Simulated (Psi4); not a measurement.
# C2F4O (trifluoroacetyl fluoride) at wB97M-V/cc-pVDZ

Aim: the energy change on altering one bond length of C2F4O (trifluoroacetyl fluoride) at wB97M-V/cc-pVDZ, from 2 runs. 

The results are computed with Psi4 1.11.

1 further run of the same task is left out (set aside as unsound or not needed).

## Step 1: The molecule

The species is C2F4O (7 atoms), meant as a singlet with charge 0. SMILES: `O=C(F)C(F)(F)F`. Geometry: relaxed at PBE0-D4/def2-TZVP.

Bond lengths: O1–C2 1.172 Å, C2–F3 1.326 Å, C2–C4 1.542 Å, C4–F5 1.330 Å, C4–F6 1.330 Å, C4–F7 1.318 Å. Angles: O1–C2–F3 124.0°, O1–C2–C4 126.4°, F3–C2–C4 109.5°, C2–C4–F5 109.8°, C2–C4–F6 109.8°, C2–C4–F7 110.2°, F5–C4–F6 108.7°, F5–C4–F7 109.1°, F6–C4–F7 109.1°.

## Step 2: The energy at wB97M-V/cc-pVDZ

Input file job.py:

```python
import psi4

psi4.set_memory(2200000000)
psi4.set_num_threads(1)
psi4.core.set_output_file('run.log', False)

geom = psi4.geometry("""
0 1
O      1.061180    -1.396170     0.701140
C      0.088980    -0.798110     0.435150
F     -1.136840    -1.201010     0.739860
C      0.018150     0.551850    -0.306440
F     -0.697880     0.418270    -1.418740
F     -0.564330     1.461580     0.468830
F      1.230750     0.963590    -0.619810
units angstrom
symmetry c1
""")

options = {'basis': 'cc-pVDZ', 'reference': 'rks', 'puream': True, 'e_convergence': 1e-09, 'd_convergence': 1e-08, 'scf_type': 'pk', 'dft_radial_points': 99, 'dft_spherical_points': 590}
psi4.set_options(options)

e = psi4.energy('wb97m-v', molecule=geom)
print('E =', round(e, 9))
```

Launch:

```console
$ python job.py
```

run.log:

```text
[...]
  Running in c1 symmetry.
[...]
  Nuclear repulsion =  336.982269552340540
[...]
  Multiplicity = 1
[...]
  Nalpha       = 28
  Nbeta        = 28
[...]
    Number of basis functions: 98
[...]
   @RKS iter   1:  -550.53150043073981   -3.32824e-01   7.20957e-03 ADIIS/DIIS
[...]
   @RKS iter  13:  -550.71176280297402   -2.84217e-12   4.85384e-09 DIIS
[...]
    Orbital Energies [Eh]
    ---------------------
    Doubly Occupied:
       1A    -24.983295     2A    -24.982427     3A    -24.981727
       4A    -24.981715     5A    -19.407583     6A    -10.639753
       7A    -10.562484     8A     -1.489675     9A     -1.426757
      10A     -1.397636    11A     -1.395900    12A     -1.250266
      13A     -0.904240    14A     -0.797838    15A     -0.745957
      16A     -0.740920    17A     -0.730851    18A     -0.650030
      19A     -0.636912    20A     -0.609138    21A     -0.603939
      22A     -0.602559    23A     -0.569706    24A     -0.566283
      25A     -0.544477    26A     -0.525484    27A     -0.516756
      28A     -0.445487
[...]
  @RKS Final Energy:  -550.71176280297402
   => Energetics <=
    Nuclear Repulsion Energy =            336.9822695523405400
    One-Electron Energy =               -1431.8297967888099720
    Two-Electron Energy =                 588.8538399185002845
    DFT Exchange-Correlation Energy =     -44.9460303597231032
    Empirical Dispersion Energy =           0.0000000000000000
    VV10 Nonlocal Energy =                  0.2279548747182370
    Total Energy =                       -550.7117628029740217
[...]
 Multipole Moments:
 ------------------------------------------------------------------------------------
     Multipole            Electronic (a.u.)      Nuclear  (a.u.)        Total (a.u.)
 ------------------------------------------------------------------------------------
 L = 1.  Multiply by 2.5417464519 to convert [e a0] to [Debye]
 Dipole X            :         -1.1779748            0.9793085           -0.1986663
 Dipole Y            :          1.5204248           -1.3638575            0.1565673
 Dipole Z            :         -0.7623372            0.6885256           -0.0738116
 Magnitude           :                                                    0.2634953
[...]
```

On the terminal:

```text
E = -550.711762803
```

It took 3.8 min on 1 thread of AMD EPYC 7R43 (Zen 3), shared host; peak memory 1.2 GiB.

## Step 3: The distorted shape

Input file c2f4o.inp:

```
memory 2200 mb

molecule molecule1 {
  O      0.697396    -1.519693     0.795152
  C     -0.274804    -0.921633     0.529162
  F     -1.500624    -1.324533     0.833872
  C     -0.345634     0.428327    -0.212428
  F     -1.061664     0.294747    -1.324728
  F     -0.928114     1.338057     0.562842
  F      1.230750     0.963590    -0.619810
  symmetry c1
}

set {
  basis                cc-pVDZ
  puream               true
  e_convergence        1e-09
  d_convergence        1e-08
  scf_type             pk
  dft_radial_points    99
  dft_spherical_points 590
}

energy("wb97m-v")
```

Launch:

```console
$ psi4 -i c2f4o.inp -o c2f4o.out -n 1
```

c2f4o.out:

```text
[...]
  Running in c1 symmetry.
[...]
  Nuclear repulsion =  323.089074049314149
[...]
  Multiplicity = 1
[...]
  Nalpha       = 28
  Nbeta        = 28
[...]
    Number of basis functions: 98
[...]
   @RKS iter   1:  -550.41663101152187   -6.69729e-01   7.92142e-03 DIIS/ADIIS
[...]
   @RKS iter  13:  -550.65274621481319   -5.11591e-12   6.32739e-09 DIIS
[...]
    Orbital Energies [Eh]
    ---------------------
    Doubly Occupied:
       1A    -25.015063     2A    -25.015055     3A    -25.000260
       4A    -24.917412     5A    -19.417957     6A    -10.663654
       7A    -10.581409     8A     -1.487133     9A     -1.441370
      10A     -1.420448    11A     -1.272792    12A     -1.258654
      13A     -0.920347    14A     -0.800922    15A     -0.746816
      16A     -0.745077    17A     -0.704507    18A     -0.662963
      19A     -0.644427    20A     -0.626691    21A     -0.605369
      22A     -0.584968    23A     -0.570503    24A     -0.528091
      25A     -0.527666    26A     -0.497826    27A     -0.496390
      28A     -0.457146
[...]
  @RKS Final Energy:  -550.65274621481319
   => Energetics <=
    Nuclear Repulsion Energy =            323.0890740493141493
    One-Electron Energy =               -1404.1617456252570264
    Two-Electron Energy =                 575.0029687266680867
    DFT Exchange-Correlation Energy =     -44.8120043240052297
    Empirical Dispersion Energy =           0.0000000000000000
    VV10 Nonlocal Energy =                  0.2289609584669493
    Total Energy =                       -550.6527462148130780
[...]
 Multipole Moments:
 ------------------------------------------------------------------------------------
     Multipole            Electronic (a.u.)      Nuclear  (a.u.)        Total (a.u.)
 ------------------------------------------------------------------------------------
 L = 1.  Multiply by 2.5417464519 to convert [e a0] to [Debye]
 Dipole X            :         -1.6358966            0.8606886           -0.7752081
 Dipole Y            :          1.3424301           -1.4041349           -0.0617048
 Dipole Z            :         -0.6314835            0.7191803            0.0876968
 Magnitude           :                                                    0.7825891
[...]
```

It took 3.7 min on 1 thread of AMD EPYC 7R43 (Zen 3), shared host; peak memory 1.2 GiB.

## Step 4: What came out

Level: wB97M-V/cc-pVDZ.

| quantity | value |
| --- | --- |
| first shape: total energy | -550.71176 Eh |
| first shape: dipole moment | 0.67 D |
| first shape: HOMO energy | -12.12 eV |
| first shape: LUMO energy | 1.06 eV |
| first shape: HOMO–LUMO gap | 13.18 eV |
| distorted shape: total energy | -550.65275 Eh |
| distorted shape: dipole moment | 1.99 D |
| distorted shape: HOMO energy | -12.44 eV |
| distorted shape: LUMO energy | 0.65 eV |
| distorted shape: HOMO–LUMO gap | 13.09 eV |
| energy change with the C4–F7 bond stretched from 1.318 to 1.714 Å | 1.606 eV |

With the C4–F7 bond stretched from 1.318 to 1.714 Å the energy rises by 1.61 eV (37 kcal/mol). The first shape isn't relaxed at this level, so the change isn't measured from a minimum.
